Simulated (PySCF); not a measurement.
# C3H10Ge: the cost of one run

Computed with PySCF 2.14.0 and routines of our own; the level stands in each step. Atoms count from 0.

### Step 1. The system as given

14 atoms, charge 0, multiplicity 1; geometry from: GFN2-xTB.

### Step 2. Relaxing the molecule at PBE0-D3(BJ)/def2-SVP

Job settings and geometry (Å):

```
{"job": {"xc": "PBE0", "basis": "def2-SVP", "d3": "d3bj", "grid": 1, "maxiter": 30, "shake": 0.01, "kind": "geom"}, "charge": 0, "multiplicity": 1}
C     -0.265130     1.751300    -0.532010
Ge     0.091460     0.124960     0.486640
C      1.666610    -0.787060    -0.259770
C     -1.433960    -1.076750     0.448220
H      0.557810     2.450910    -0.524060
H     -0.496850     1.536700    -1.577220
H     -1.139930     2.296920    -0.134650
H      0.397780     0.513540     1.924060
H      1.917300    -1.679100     0.330630
H      1.504710    -1.072960    -1.274430
H      2.550320    -0.140950    -0.218790
H     -1.690930    -1.364190    -0.564840
H     -2.373600    -0.586360     0.861590
H     -1.292740    -1.982040     1.026880
```

The run is started by

```console
$ OMP_NUM_THREADS=1 python heavy_run.py task.json out
```

One launch serves the whole session: the jobs run in the order shown.

**Question.** How long does this first job take on 1 thread of Arm Neoverse V1, shared host, and how much memory does it need?

About 42 s, with a peak of 0.53 GiB.
